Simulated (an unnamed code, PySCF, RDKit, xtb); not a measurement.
# Which structure has the formula [BSiF2]−?, part 2 of 2

Given the formula [BSiF2]− (charge -1) and nothing else, which arrangement of the atoms is the most stable in the gas at 298.15 K, and what are its properties?

xtb, the unnamed code and PySCF; isolated molecules. Earlier steps stand in the parts before.

**12. Density, orbitals and dipole (PBE0/def2-TZVPD)**

Input file input.yaml:

```yaml
crystal:
  periodic: [false, false, false]
  atoms:
    - {symbol: B, position_ang: [-2.590099, -0.172373, 1.055114]}
    - {symbol: F, position_ang: [-1.650969, -0.020238, 0.057921]}
    - {symbol: F, position_ang: [-2.411505, -1.414974, 1.623941]}
    - {symbol: Si, position_ang: [-3.983948, 1.187425, 1.589315]}
basis:
  gaussian: {orbitals: def2-TZVPD}
hamiltonian: {xc: pbe0}
magnetization: {spin_polarized: true, initial_magnetization: 2}
total_charge: -1
output: {forces: true, orbitals: {seedname: orbitals}}
```

On the command line:

```console
$ dft run input.yaml --threads 2 --pin off --max-ram 4350MiB --events-out events.jsonl --progress --plain --runs-dir runs
```

Standard output, shortened:

```text
Warning: RAYON_NUM_THREADS=2 ignored (pool sized by the plan → 2); use --threads N
Functional definition: PBE0
  name "PBE0"
[...]
855 factors; their error is unknown
[...]
mean field -13983.20734730 eV, -513.8733918551 hartree, gradient 3.7e-5 eV, S^2 2.010870; 0 other end points of the search recorded, 0 dependent functions left out
[...]
reference -13983.20738193 eV, -513.8733931275 hartree; 20, 18 occupied and 140, 142 virtual orbitals, 855 factors
Total energy: -13983.20738193 eV, -513.8733931275 hartree
Atom 0 at    -2.590099    -0.172373     1.055114 Å, force     0.446761    -0.436021    -0.171175 eV/Å
Atom 1 at    -1.650969    -0.020238     0.057921 Å, force    -0.368248    -0.005353     0.358641 eV/Å
Atom 2 at    -2.411505    -1.414974     1.623941 Å, force    -0.108646     0.470725    -0.175905 eV/Å
Atom 3 at    -3.983948     1.187425     1.589315 Å, force     0.030132    -0.029352    -0.011562 eV/Å
Dipole moment:     0.601279    -0.586591    -0.230444 e Å
```

It took 2.3 s on 2 threads of Intel Xeon 6975P-C (Granite Rapids), shared host.

**13. Frequencies after a tight-binding relaxation (GFN2-xTB)**

Input file start.xyz:

```xyz
4
c675b
B     -2.590099    -0.172373     1.055114
F     -1.650969    -0.020238     0.057921
F     -2.411505    -1.414974     1.623941
Si    -3.983948     1.187425     1.589315
```

On the command line:

```console
$ xtb start.xyz --gfn 2 --ohess tight --chrg -1 --uhf 2
```

Standard output, shortened:

```text
* xtb version 6.7.1
[...]
          :  # basis functions                  22          :
[...]
          :  # electrons                        22          :
[...]
          :  Hamiltonian                  GFN2-xTB          :
[...]
          :  net charge                         -1          :
          :  unpaired electrons                  2          :
[...]
   *** convergence criteria satisfied after 16 iterations ***
[...]
   *** GEOMETRY OPTIMIZATION CONVERGED AFTER 7 ITERATIONS ***
[...]
   *** convergence criteria satisfied after 3 iterations ***
[...]
         ::                     SUMMARY                     ::
         :::::::::::::::::::::::::::::::::::::::::::::::::::::
         :: total energy             -12.548547190598 Eh    ::
         :: gradient norm              0.000029570050 Eh/a0 ::
         :: HOMO-LUMO gap              2.291872639961 eV    ::
         ::.................................................::
         :: SCC energy               -12.583944858028 Eh    ::
         :: -> isotropic ES            0.177721847520 Eh    ::
         :: -> anisotropic ES         -0.012863241724 Eh    ::
         :: -> anisotropic XC         -0.008671936514 Eh    ::
         :: -> dispersion             -0.001875268255 Eh    ::
         :: repulsion energy           0.035397667430 Eh    ::
         :: add. restraining           0.000000000000 Eh    ::
         :: total charge              -1.000000000000 e     ::
         :::::::::::::::::::::::::::::::::::::::::::::::::::::
[...]
        12        1.0000           -0.0468126              -1.2738 (HOMO)
        13                          0.0374122               1.0180 (LUMO)
[...]
     #   Z          covCN         q      C6AA      α(0)
     1   5 B        2.395     0.423    19.917     8.262
     2   9 F        0.721    -0.439    14.026     4.423
     3   9 F        0.721    -0.439    14.026     4.423
     4  14 Si       0.955    -0.546   285.866    36.737
[...]
molecular dipole:
                 x           y           z       tot (Debye)
 q only:        5.327      -0.096      -2.159
   full:        6.598      -1.335      -2.646      18.385
molecular quadrupole (traceless):
[...]
          | TOTAL ENERGY              -12.548547190598 Eh   |
          | TOTAL ENTHALPY            -12.535084161299 Eh   |
          | TOTAL FREE ENERGY         -12.567261503423 Eh   |
          | GRADIENT NORM               0.000029569101 Eh/α |
[...]
```

**14. Electronic excitations (TD-CAM-B3LYP/def2-SVPD)**

Input file input.xyz:

```xyz
4

B     -2.590099    -0.172373     1.055114
F     -1.650969    -0.020238     0.057921
F     -2.411505    -1.414974     1.623941
Si    -3.983948     1.187425     1.589315
```

Input file run.py:

```python
# F[B-](F)=[Si]
from pyscf import gto, dft, tdscf

molecule = gto.M(
    atom='input.xyz',
    spin=2,
    basis='def2-svpd',
    verbose=3,
    charge=-1,
    max_memory=3100,
)

mf = dft.UKS(molecule, xc='cam-b3lyp')
mf = mf.density_fit(auxbasis='def2-universal-jkfit')
mf.grids.level = 2
mf.max_cycle = 100
mf.kernel()
if not mf.converged:
    mf = mf.newton().run(mf.mo_coeff, mf.mo_occ)

e_final = mf.e_tot
print('E = %.10f Eh' % e_final)

td = tdscf.TDA(mf)
td.nstates = 5
td.kernel()
td.analyze()
roots = td.e * 27.211386
osc = td.oscillator_strength()
print('state   eV      nm      f')
for i, (w, f) in enumerate(zip(roots, osc), 1):
    print('%3d %9.4f %8.1f %9.5f' % (i, w, 1239.842 / w, f))
```

On the command line:

```console
$ OMP_NUM_THREADS=2 python run.py
```

Standard output:

```text
WARN: HOMO -0.12209449851238 >= LUMO -0.143083742704829

converged SCF energy = -513.803534528951  <S^2> = 2.008114  2S+1 = 3.0054045
E = -513.8035345290 Eh
Excitation energies (eV)
[2.19162708 2.85977624 3.09846082 3.1865226  3.45760419]

** Excitation energies and oscillator strengths **
state   eV      nm      f
  1    2.1916    565.7   0.00362
  2    2.8598    433.5   0.01563
  3    3.0985    400.1   0.04315
  4    3.1865    389.1   0.00000
  5    3.4576    358.6   0.04644
```

The roots found:

```
excited state  energy (eV)  strength
            1        2.192    0.0036
            2        2.860    0.0156
            3        3.098    0.0432
            4        3.187    0.0000
            5        3.458    0.0464
```

**15. One electron fewer at the same geometry (PBE0/def2-TZVPD)**

input.yaml, as its differences from that of step 12:

```diff
@@ -8,6 +8,8 @@
 basis:
-  gaussian: {orbitals: def2-TZVPD}
-hamiltonian: {xc: pbe0}
-magnetization: {spin_polarized: true, initial_magnetization: 2}
-total_charge: -1
-output: {forces: true, orbitals: {seedname: orbitals}}
+  gaussian:
+    orbitals: def2-TZVPD
+magnetization:
+  spin_polarized: true
+  initial_magnetization: 1
+hamiltonian:
+  xc: pbe0
```

On the command line:

```console
$ dft run input.yaml --threads 2 --pin off --max-ram 4350MiB --events-out events.jsonl --progress --plain --runs-dir runs
```

Standard output:

```text
Warning: RAYON_NUM_THREADS=2 ignored (pool sized by the plan → 2); use --threads N
[... 2 set-up lines as earlier in the session ...]
  parameter a = 0.25
  parameter kappa = 0.804
  parameter beta = 0.06672455060314922
  exchange = (1 - a)*pbe_x(kappa = kappa, mu = beta*pi^2/3) + a*exact_x
  correlation = pbe_c(beta = beta)
855 factors; their error is unknown
mean field evaluation 1: about -13978.2193 eV, gradient 2.9e1 eV
mean field evaluation 2: about -13973.6319 eV, gradient 4.9e1 eV
mean field evaluation 4: about -13981.2781 eV, gradient 1.8e0 eV
mean field evaluation 8: about -13981.3201 eV, gradient 2.3e-2 eV
mean field evaluation 16: about -13981.3201 eV, gradient 1.8e-5 eV
mean field -13981.32005936 eV, -513.8040353025 hartree, gradient 2.4e-5 eV, S^2 0.756277; 4 other end points of the search recorded, 0 dependent functions left out
reference -13981.32009669 eV, -513.8040366742 hartree; 19, 18 occupied and 141, 142 virtual orbitals, 855 factors
Total energy: -13981.32009669 eV, -513.8040366742 hartree
```

It took 4.8 s on 2 threads of Intel Xeon 6975P-C (Granite Rapids), shared host; peak memory 0.52 GiB.

Difference from the parent: 1.89 eV. Only this spin of the product was run; a higher spin can lie lower.

**16. The singlet at the same geometry (PBE0/def2-TZVPD)**

input.yaml, as its differences from that of step 15:

```diff
@@ -10,6 +10,4 @@
     orbitals: def2-TZVPD
-magnetization:
-  spin_polarized: true
-  initial_magnetization: 1
+total_charge: -1
 hamiltonian:
-  xc: pbe0
+  xc: {name: PBE0}
```

On the command line:

```console
$ dft run input.yaml --threads 2 --pin off --max-ram 4350MiB --events-out events.jsonl --progress --plain --runs-dir runs
```

Standard output, shortened:

```text
Warning: RAYON_NUM_THREADS=2 ignored (pool sized by the plan → 2); use --threads N
[... 7 set-up lines as earlier in the session ...]
855 factors; their error is unknown
mean field evaluation 1: about -13980.7198 eV, gradient 2.7e1 eV
mean field evaluation 2: about -13978.2791 eV, gradient 4.5e1 eV
mean field evaluation 4: about -13982.6332 eV, gradient 2.7e0 eV
mean field evaluation 8: about -13982.6795 eV, gradient 1.1e-2 eV
mean field evaluation 16: about -13982.6795 eV, gradient 3.1e-5 eV
mean field -13982.67947815 eV, -513.8539930216 hartree, gradient 3.1e-5 eV, S^2 0.000000; 2 other end points of the search recorded, 0 dependent functions left out
reference -13982.67951277 eV, -513.8539942936 hartree; 19, 19 occupied and 141, 141 virtual orbitals, 855 factors
Total energy: -13982.67951277 eV, -513.8539942936 hartree
```

Run time: 1.3 s. Hardware: 2 threads of Intel Xeon 6975P-C (Granite Rapids), shared host.

It lies 0.53 eV above the triplet.

**17. Stability of the SCF solution (PBE0/def2-SVP)**

Input file run.py:

```python
# F[B-](F)=[Si]
from pyscf import gto, dft

mol = gto.M(
    atom='B -2.590099 -0.172373 1.055114; F -1.650969 -0.020238 0.057921; F -2.411505 -1.414974 1.623941; Si -3.983948 1.187425 1.589315',
    spin=2,
    basis='def2-svp',
    verbose=3,
    max_memory=3100,
    charge=-1,
)

myscf = dft.UKS(mol, xc='pbe0')
myscf = myscf.density_fit(auxbasis='def2-universal-jkfit')
myscf.grids.level = 3
myscf.max_cycle = 100
myscf.kernel()
if not myscf.converged:
    myscf = myscf.newton().run(myscf.mo_coeff, myscf.mo_occ)

energy = myscf.e_tot
print('E(%s) = %.9f' % ('PBE0', energy))
mo_i, mo_e, stable_i, stable_e = myscf.stability(internal=True, external=True, return_status=True)
print('stable: internal', stable_i, 'external', stable_e)
```

On the command line:

```console
$ OMP_NUM_THREADS=2 python run.py
```

Standard output:

```text
WARN: HOMO -0.13887860315413 >= LUMO -0.159835164977802

converged SCF energy = -513.491821316883  <S^2> = 2.008463  2S+1 = 3.0056367
E(PBE0) = -513.491821317
<class 'pyscf.df.df_jk.DFUKS'> wavefunction is stable in the internal stability analysis
<class 'pyscf.df.df_jk.DFUKS'> wavefunction is stable in the real -> complex stability analysis
<class 'pyscf.df.df_jk.DFUKS'> wavefunction has an UHF/UKS -> GHF/GKS instability
stable: internal True external False
```

The stability test raises a flag; for an open shell a flag towards a general spinor solution can be the free rotation of the spin.

**18. Outcome**

This closing draws on all 2 parts.

| quantity | value |
| --- | --- |
| lowest structure found | [F][B]([F])[Si] ‡, triplet, C2v |
| next finalist | F[B-](F)=[Si], singlet, 8.3 kcal/mol higher in G |
| share at equilibrium, among the finalists | 100.0 % |
| funnel | 19 starts, 5 minima at GFN2-xTB, 7 screening runs, 3 relaxed, 3 ranked |
| harmonic wavenumbers, lowest and highest (B3LYP-D3(BJ)/def2-SVPD) | 230 and 1087 cm⁻¹ |
| rotational constants, same geometry | 0.3566, 0.129, 0.09474 cm⁻¹ |
| HOMO energy (highest over α and β) (PBE0/def2-TZVPD) | 0.16 eV |
| LUMO energy (lowest over α and β) (PBE0/def2-TZVPD) | 2.82 eV |
| lowest excitation (TD-CAM-B3LYP/def2-SVPD) | 2.19 eV (f = 0.004) |
| strongest of the states computed, same level | 3.46 eV (f = 0.046) |
| vertical detachment energy | 1.89 eV |
| vertical singlet less triplet | +0.53 eV |

**Reading.** The search ends on `[F][B]([F])[Si]` ‡. The margin of 8.3 kcal/mol over the next finalist is beyond the usual error of the last level; it says nothing of structures that weren't ranked. HF/STO-3G, r2SCAN-D4/def2-SVPD, B3LYP-D3(BJ)/def2-SVPD, HF/def2-TZVPPD and MP2/def2-TZVPPD already put its bonding pattern lowest among the structures in one piece. A large T1 diagnostic among the finalists warns that one reference determinant may not suffice. It concerns: the finalist F[B-]#[Si]F (singlet). The closed-shell singlet of the same pattern is poorly described by one determinant, so the gap to it is too large. In an anion, excitations above the detachment energy lie in the continuum and hang on the basis, so they needn't be bound states. The stability test raises a flag; for an open shell a flag towards a general spinor solution can be the free rotation of the spin. The search is not exhaustive (a finite list of starts, one conformer a finalist), so a lower isomer can't be ruled out.

‡ marks the bonded skeleton alone, with all bonds drawn single: no Lewis structure was assigned that passes a check against the bond lengths.
